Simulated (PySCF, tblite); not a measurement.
**C3H12N2SeSi2: geometry, infrared bands and NMR shifts**

Aim: predict the infrared bands and NMR shifts of C3H12N2SeSi2 (`NC[C@@H]1C[Si@H]([SeH])N[SiH2]1`).

Programs: tblite 0.8.0 and PySCF 2.14.0, with density-fitted response routines of our own. Each step states its level of theory. These are calculated values for one molecule in the gas phase, unless marked as measured. Atoms count from 0, in the outputs and in this text.

## Step 1: The molecule as given

20 atoms, charge 0, multiplicity 1; geometry from: force field or distance geometry start.

Bonds of the start (Å): N0–C1 1.46, C1–C2 1.49, C2–C3 1.53, C3–Si4 1.87, Si4–Se5 2.28, Si4–N6 1.79, N6–Si7 1.82, Si7–C2 1.85, N0–H8 1.04, N0–H9 1.05, C1–H10 1.10, C1–H11 1.12, C2–H12 1.12, C3–H13 1.12, C3–H14 1.12, Si4–H15 1.44, Se5–H16 1.54, N6–H17 1.06, Si7–H18 1.46, Si7–H19 1.46.

## Step 2: Relaxing the molecule with GFN2-xTB

What the job is given:

```
{"job": {"kind": "relax", "xc": "GFN2-xTB", "basis": "xTB"}, "charge": 0, "multiplicity": 1}
N      2.886500    -0.746300     0.551600
C      2.034000     0.199800    -0.166300
C      0.637800    -0.263600    -0.372600
C     -0.209600     0.764600    -1.130500
Si    -1.999600     0.418300    -0.719700
Se    -2.736300     2.118100     0.611900
N     -1.923000    -1.015600     0.345500
Si    -0.357200    -0.556100     1.156000
H      2.527600    -0.948600     1.502200
H      3.036100    -1.627400     0.000200
H      2.058400     1.222500     0.246200
H      2.489800     0.260000    -1.186900
H      0.579000    -1.224200    -0.949500
H     -0.076400     0.656100    -2.232500
H      0.061800     1.791400    -0.782600
H     -2.824200     0.240600    -1.890500
H     -3.971000     1.575200     1.363800
H     -1.720000    -1.890000    -0.224900
H     -0.648800     0.678700     1.885400
H      0.150200    -1.642800     1.990300
```

Started as:

```bash
> OMP_NUM_THREADS=1 python probes_run.py task.json out
```

The driver reads the jobs from task.json and runs them one after another.

The program printed:

```text
step      E/eV     max force
  0    -681.03981    2.092
  1    -681.34996    1.035
  2    -681.49757    0.625
  3    -681.55267    0.501
  4    -681.60303    0.638
  5    -681.64112    0.548
  6    -681.67854    0.470
  7    -681.71592    0.459
  8    -681.75746    0.485
  9    -681.79738    0.550
 10    -681.83675    0.416
 11    -681.86877    0.341
 12    -681.89296    0.358
 13    -681.91774    0.439
 14    -681.94087    0.328
 15    -681.95826    0.300
 16    -681.97443    0.301
 17    -681.99142    0.335
 18    -682.01063    0.357
 19    -682.02825    0.380
 20    -682.01965    1.292
 21    -682.04823    0.208
 22    -682.05537    0.189
 23    -682.08325    0.321
 24    -682.09624    0.447
 25    -682.11717    0.452
 26    -682.13394    0.357
 27    -682.15267    1.103
 28    -682.16924    0.660
 29    -682.19122    0.455
 30    -682.20441    0.387
 31    -682.21298    0.510
 32    -682.22246    0.230
 33    -682.23044    0.367
 34    -682.23615    0.197
 35    -682.23949    0.144
 36    -682.24440    0.156
 37    -682.24819    0.153
 38    -682.25143    0.162
 39    -682.25366    0.130
 40    -682.25562    0.109
 41    -682.25743    0.080
 42    -682.25922    0.087
 43    -682.26081    0.100
 44    -682.26221    0.084
 45    -682.26367    0.122
 46    -682.26561    0.147
 47    -682.26813    0.150
 48    -682.27085    0.123
 49    -682.27293    0.103
 50    -682.27460    0.095
 51    -682.27633    0.105
 52    -682.27842    0.123
 53    -682.27998    0.111
 54    -682.28097    0.070
 55    -682.28166    0.078
 56    -682.28255    0.063
 57    -682.28343    0.087
 58    -682.28416    0.075
 59    -682.28474    0.042
 60    -682.28522    0.046
 61    -682.28563    0.046
 62    -682.28600    0.047
 63    -682.28632    0.045
 64    -682.28658    0.035
 65    -682.28679    0.033
 66    -682.28700    0.034
 67    -682.28724    0.035
 68    -682.28749    0.043
 69    -682.28778    0.044
 70    -682.28809    0.034
 71    -682.28841    0.039
 72    -682.28873    0.046
 73    -682.28907    0.051
 74    -682.28945    0.050
 75    -682.28990    0.043
 76    -682.29034    0.039
 77    -682.29067    0.042
 78    -682.29089    0.030
 79    -682.29109    0.034
 80    -682.29131    0.044
 81    -682.29158    0.039
 82    -682.29187    0.047
 83    -682.29220    0.046
 84    -682.29260    0.036
 85    -682.29303    0.041
 86    -682.29335    0.032
 87    -682.29354    0.032
 88    -682.29368    0.034
 89    -682.29383    0.028
 90    -682.29404    0.028
 91    -682.29428    0.025
 92    -682.29442    0.026
 93    -682.29462    0.028
 94    -682.29485    0.035
 95    -682.29508    0.036
 96    -682.29525    0.028
 97    -682.29539    0.029
 98    -682.29556    0.038
 99    -682.29583    0.044
100    -682.29615    0.039
101    -682.29641    0.038
102    -682.29660    0.031
103    -682.29677    0.034
104    -682.29695    0.035
105    -682.29712    0.030
106    -682.29721    0.018
107    -682.29726    0.024
108    -682.29730    0.013
109    -682.29737    0.014
110    -682.29744    0.020
111    -682.29750    0.020
112    -682.29756    0.015
113    -682.29762    0.013
114    -682.29770    0.020
115    -682.29777    0.021
116    -682.29784    0.022
117    -682.29791    0.018
118    -682.29799    0.021
119    -682.29805    0.025
120    -682.29811    0.025
121    -682.29816    0.019
122    -682.29821    0.018
123    -682.29826    0.021
124    -682.29831    0.019
125    -682.29837    0.021
126    -682.29844    0.016
127    -682.29852    0.027
128    -682.29860    0.035
129    -682.29870    0.029
130    -682.29882    0.028
131    -682.29903    0.039
132    -682.29923    0.053
133    -682.29959    0.064
134    -682.29997    0.056
135    -682.30010    0.121
136    -682.30062    0.061
137    -682.30099    0.050
138    -682.30205    0.124
139    -682.30258    0.043
140    -682.30330    0.044
141    -682.30415    0.126
142    -682.30462    0.065
143    -682.30516    0.055
144    -682.30594    0.166
145    -682.30681    0.047
146    -682.30742    0.041
147    -682.30837    0.057
148    -682.30876    0.058
149    -682.30951    0.052
150    -682.31007    0.061
151    -682.31072    0.064
152    -682.31131    0.070
153    -682.31159    0.081
154    -682.31243    0.066
155    -682.31300    0.064
156    -682.31388    0.061
157    -682.31457    0.073
158    -682.31554    0.095
159    -682.31643    0.113
160    -682.31695    0.116
161    -682.31755    0.058
162    -682.31796    0.037
163    -682.31823    0.033
164    -682.31854    0.032
165    -682.31888    0.049
166    -682.31931    0.054
167    -682.31971    0.042
168    -682.32003    0.040
169    -682.32027    0.034
170    -682.32040    0.027
171    -682.32049    0.023
172    -682.32056    0.027
173    -682.32063    0.026
174    -682.32069    0.023
175    -682.32075    0.019
176    -682.32081    0.022
177    -682.32088    0.029
178    -682.32097    0.028
179    -682.32109    0.033
180    -682.32120    0.028
181    -682.32131    0.024
182    -682.32141    0.023
183    -682.32153    0.026
184    -682.32167    0.036
185    -682.32181    0.034
186    -682.32194    0.025
187    -682.32204    0.022
188    -682.32207    0.048
189    -682.32218    0.021
190    -682.32225    0.019
191    -682.32243    0.026
192    -682.32253    0.028
193    -682.32262    0.019
194    -682.32268    0.018
195    -682.32272    0.015
196    -682.32276    0.021
197    -682.32279    0.018
198    -682.32282    0.010
```

Relaxation path: (not every step is listed)

```tsv
step	energy from step 0 (eV)	largest force (eV/Å)
0	0.0000	2.0921
1	-0.3102	1.0346
2	-0.4578	0.6248
3	-0.5129	0.5014
4	-0.5632	0.6376
5	-0.6013	0.5484
6	-0.6387	0.4703
7	-0.6761	0.4587
8	-0.7177	0.4847
26	-1.0941	0.3569
44	-1.2224	0.0836
62	-1.2462	0.0469
80	-1.2515	0.0437
98	-1.2558	0.0375
116	-1.2580	0.0217
134	-1.2602	0.0558
152	-1.2715	0.0699
170	-1.2806	0.0273
188	-1.2823	0.0479
193	-1.2828	0.0191
194	-1.2829	0.0184
195	-1.2829	0.0152
196	-1.2830	0.0210
197	-1.2830	0.0178
198	-1.2830	0.0097
```

Distances of close pairs at the start and the end, largest changes first:

```tsv
bond	before (Å)	after (Å)	change (Å)
Se5–H16	1.544	1.433	-0.111
N6–Si7	1.822	1.734	-0.088
Si4–N6	1.788	1.727	-0.061
C2–Si7	1.847	1.908	+0.061
N6–H17	1.064	1.005	-0.059
C1–C2	1.485	1.534	+0.048
N0–H9	1.050	1.015	-0.035
C3–Si4	1.869	1.898	+0.029
```

The final coordinates are the input of the step that follows.

## Step 3: Infrared spectrum with GFN2-xTB

What the job is given:

```
{"job": {"kind": "ir", "xc": "GFN2-xTB", "basis": "xTB"}, "charge": 0, "multiplicity": 1}
N      2.959706    -0.640386     0.418763
C      2.024249     0.323265    -0.129659
C      0.616942    -0.228906    -0.389565
C     -0.319970     0.842283    -0.954706
Si    -2.093914     0.188130    -0.792548
Se    -3.677617     1.815496    -0.448327
N     -1.844404    -0.776303     0.617885
Si    -0.208290    -1.000246     1.148353
H      2.639886    -0.962272     1.325926
H      3.021529    -1.450085    -0.189804
H      1.966857     1.159277     0.573361
H      2.456943     0.700886    -1.062675
H      0.708232    -1.017902    -1.147248
H     -0.052568     1.090706    -1.981857
H     -0.207312     1.759741    -0.371501
H     -2.615480    -0.581504    -1.920538
H     -2.900126     2.610002     0.455533
H     -2.612494    -1.144791     1.150480
H      0.064125    -0.248140     2.378674
H      0.068558    -2.428572     1.316417
```

The program printed:

```text
mode    cm-1     km/mol
  1      43.1      1.26
  2      66.5      1.98
  3      79.7      9.66
  4      88.0      5.64
  5     128.1     10.21
  6     163.3      3.36
  7     187.5      1.07
  8     280.3     31.37
  9     283.3      9.83
 10     322.5     10.36
 11     349.5     21.70
 12     393.6     21.28
 13     425.2     84.70
 14     471.6     14.24
 15     511.5     64.65
 16     540.0     48.92
 17     551.7     53.12
 18     574.3     64.54
 19     645.9     50.31
 20     662.6     50.21
 21     694.4    406.30
 22     767.1    110.63
 23     783.6     83.90
 24     795.4    144.70
 25     820.0    299.10
 26     904.5     19.55
 27     919.6    188.85
 28     952.5    129.55
 29    1052.3      7.49
 30    1060.3    120.91
 31    1082.6      3.76
 32    1098.6     38.83
 33    1121.3      0.97
 34    1130.8    314.67
 35    1222.8      2.59
 36    1278.5      5.68
 37    1301.3      6.26
 38    1320.5      1.12
 39    1331.6     17.83
 40    1479.0      2.60
 41    1493.3      0.68
 42    1574.0     21.32
 43    2096.7    331.68
 44    2219.5    353.71
 45    2253.4    271.80
 46    2258.2    381.93
 47    2894.2     46.38
 48    2932.9     52.25
 49    2949.5     30.56
 50    2957.6     63.65
 51    2982.8     29.18
 52    3384.1     10.40
 53    3414.2     12.42
 54    3502.9      1.02
```

Which atoms move in the most intense modes:

```tsv
cm⁻¹	km/mol	atoms
694	406.3	H15 58 %, H16 10 %
820	299.1	N6 34 %, Si7 27 %, Si4 13 %
920	188.8	N6 39 %, H17 28 %, Si4 14 %
1131	314.7	H17 63 %, N6 31 %
2097	331.7	H16 98 %
2220	353.7	H18 84 %, H19 12 %
2253	271.8	H19 79 %, H18 13 %
2258	381.9	H15 90 %
```

## Step 4: Nuclear shieldings: PBE0/pcSseg-1

Settings changed since step 3:

```diff
@@ -1,2 +1,2 @@
-{"job": {"kind": "ir", "xc": "GFN2-xTB", "basis": "xTB"}, "charge": 0, "multiplicity": 1}
+{"job": {"kind": "nmr", "xc": "PBE0", "basis": "pcSseg-1"}, "charge": 0, "multiplicity": 1}
 N      2.959706    -0.640386     0.418763
```

Method: GIAO PBE0/pcSseg-1 NMR shielding, non-relativistic, gas phase.

The program printed:

```text
coarse grid: 75600 points
cycle   1  E = -3210.4732234149  dE = -1.486e-01  |g| = 8.739e-01  |ddm| = 4.207e+00
cycle   2  E = -3210.4191890606  dE =  5.403e-02  |g| = 8.524e-01  |ddm| = 1.322e+00
cycle   3  E = -3210.5550771438  dE = -1.359e-01  |g| = 2.190e-01  |ddm| = 9.667e-01
cycle   4  E = -3210.5651889124  dE = -1.011e-02  |g| = 4.876e-02  |ddm| = 2.466e-01
cycle   5  E = -3210.5656800818  dE = -4.912e-04  |g| = 1.666e-02  |ddm| = 6.246e-02
cycle   6  E = -3210.5657383431  dE = -5.826e-05  |g| = 2.114e-03  |ddm| = 1.624e-02
cycle   7  E = -3210.5657393263  dE = -9.833e-07  |g| = 8.858e-04  |ddm| = 3.483e-03
final grid: 157000 points
cycle   8  E = -3210.5657166758  dE = -3.628e-08  |g| = 1.023e-03  |ddm| = 2.974e-03
cycle   9  E = -3210.5657165275  dE =  1.483e-07  |g| = 1.301e-03  |ddm| = 2.536e-03
cycle  10  E = -3210.5657169327  dE = -4.052e-07  |g| = 1.149e-04  |ddm| = 1.407e-03
cycle  11  E = -3210.5657169361  dE = -3.371e-09  |g| = 1.330e-05  |ddm| = 1.266e-04
cycle  12  E = -3210.5657169361  dE = -3.502e-11  |g| = 6.080e-06  |ddm| = 2.052e-05
converged SCF energy = -3210.5657169361

GIAO shielding tensors (ppm)
atom      isotropic    diamagn.    paramagn.     s11        s22        s33       span
  0 N      215.863     317.963    -102.101    193.981    213.375    240.232     46.251
  1 C      132.982     244.640    -111.658    103.668    134.610    160.668     57.000
  2 C      148.483     256.401    -107.919    119.349    146.813    179.286     59.938
  3 C      164.182     254.461     -90.279    148.238    161.353    182.955     34.716
  4 Si     340.528     879.259    -538.732    271.438    347.953    402.193    130.755
  5 Se    2098.431    3001.135    -902.703   1877.432   1968.353   2449.509    572.076
  6 N      233.839     326.076     -92.237    208.407    228.336    264.775     56.368
  7 Si     372.854     882.700    -509.846    339.691    359.003    419.868     80.177
  8 H       31.414      32.107      -0.694     25.139     30.546     38.555     13.416
  9 H       30.954      32.030      -1.076     25.406     28.456     39.001     13.595
 10 H       29.008      31.271      -2.264     24.211     30.220     32.592      8.380
 11 H       28.501      30.435      -1.935     22.724     29.349     33.430     10.706
 12 H       30.207      35.576      -5.368     26.861     29.337     34.424      7.563
 13 H       30.244      32.233      -1.989     25.125     29.250     36.359     11.234
 14 H       31.069      34.246      -3.178     25.852     31.495     35.858     10.006
 15 H       26.003      28.291      -2.288     21.570     24.491     31.947     10.377
 16 H       31.328      31.753      -0.424     21.510     27.191     45.284     23.774
 17 H       31.529      30.968       0.561     22.484     28.884     43.219     20.735
 18 H       26.893      31.485      -4.592     22.942     25.431     32.306      9.363
 19 H       26.675      30.961      -4.286     22.639     25.015     32.371      9.732
```

Run time: 70 s. Hardware: 1 thread of Arm Neoverse V1, shared host; peak memory 1.1 GiB.

The references, computed at this level on geometries of the same kind, shield at (ppm): 1H TMS 31.72, 13C TMS 186.9, 29Si TMS 349.2, 15N NH3 267.7, 77Se Me2Se 1758. Their shielding less the atom's gives the shift. The references are single molecules in the gas phase, so shifts against H2O, NH3, PH3, H3PO4 or CFCl3 are not on the usual liquid scales and can be off by tens of ppm. Atoms listed in one row are averaged.

```tsv
atoms	environment	σ (ppm)	δ (ppm)
C1	sp3 CH2 bonded to N	133.0	53.9
C2	sp3 CH bonded to Si	148.5	38.4
C3	sp3 CH2 bonded to Si	164.2	22.7
H15	hydrogen on a silicon bonded to C, N, Se, in a 5-membered ring	26.00	5.71
H19	hydrogen on a silicon bonded to C, N, in a 5-membered ring	26.68	5.04
H18	hydrogen on a silicon bonded to C, N, in a 5-membered ring	26.89	4.82
H11	hydrogen on an sp3 CH2 bonded to N	28.50	3.22
H10	hydrogen on an sp3 CH2 bonded to N	29.01	2.71
H12	hydrogen on an sp3 CH bonded to Si	30.21	1.51
H13	hydrogen on an sp3 CH2 bonded to Si	30.24	1.47
H14	hydrogen on an sp3 CH2 bonded to Si	31.07	0.65
H8, H9	hydrogen on an amine nitrogen	31.18	0.53
H16	hydrogen on a selenium bonded to Si	31.33	0.39
H17	hydrogen on a nitrogen bonded to 2 Si, in a 5-membered ring	31.53	0.19
N0	amine nitrogen	215.9	51.9
N6	nitrogen bonded to 2 Si, H, in a 5-membered ring	233.8	33.9
Si4	silicon bonded to C, N, Se, H, in a 5-membered ring	340.5	8.6
Si7	silicon bonded to C, N, 2 H, in a 5-membered ring	372.9	-23.7
Se5	selenium bonded to Si, H	2098	-340
```

Charges from the same density, by scheme (e):

```tsv
atoms	Mulliken	IAO	Hirshfeld	ESP fit
N0	-0.45	-0.56	-0.24	-0.88
C1	0.02	-0.14	-0.03	0.07
C2	-0.61	-0.39	-0.12	0.21
C3	-0.48	-0.54	-0.16	-0.93
Si4	0.95	0.90	0.35	0.60
Se5	-0.45	-0.25	-0.12	-0.34
N6	-0.81	-0.94	-0.33	-0.87
Si7	0.75	0.86	0.36	0.63
```

Mayer bond orders: N0–C1 1.03, C1–C2 1.00, C2–C3 1.00, C3–Si4 0.91, Si4–Se5 0.94, Si4–N6 0.98, N6–Si7 0.97, Si7–C2 0.86.

Ring of atoms C2, C3, Si4, N6, Si7: NICS(0) -5.3, NICS(1) -3.2, NICS(1)zz 0.0 ppm (means of both faces).

## Step 5: Outcome

| quantity | value |
| --- | --- |
| strongest single infrared mode (GFN2-xTB) | 694 cm⁻¹, 406 km/mol |
| zero-point energy (GFN2-xTB) | 92.6 kcal/mol |
| 13C shifts against TMS (PBE0/pcSseg-1) | 53.9, 38.4, 22.7 ppm |
| 1H shifts against TMS (PBE0/pcSseg-1, means over atoms taken as alike) | 5.71, 5.04, 4.82, 3.22, 2.71, 1.51, 1.47, 0.65, 0.53, 0.39, 0.19 ppm |
| 15N shifts against NH3 (PBE0/pcSseg-1) | 51.9, 33.9 ppm |
| 29Si shifts against TMS (PBE0/pcSseg-1) | 8.6, -23.7 ppm |
| 77Se shifts against Me2Se (PBE0/pcSseg-1) | -340 ppm |

The optimisation took 198 steps and gained 1.283 eV; among the close pairs (by a distance rule), Se5–H16 changed most, from 1.544 to 1.433 Å. No mode is imaginary among the 54: a minimum at this level. The strongest single mode, at 694 cm⁻¹, moves mainly H15. Unscaled tight-binding wavenumbers are off by several per cent, some by more. Its intensities can rank the bands wrongly. At PBE0/pcSseg-1: The widest tensor belongs to Se5: span 572 ppm, with a paramagnetic part of -903 ppm. Spin-orbit coupling is left out, which matters for shieldings and couplings at and beside the heavy atoms.
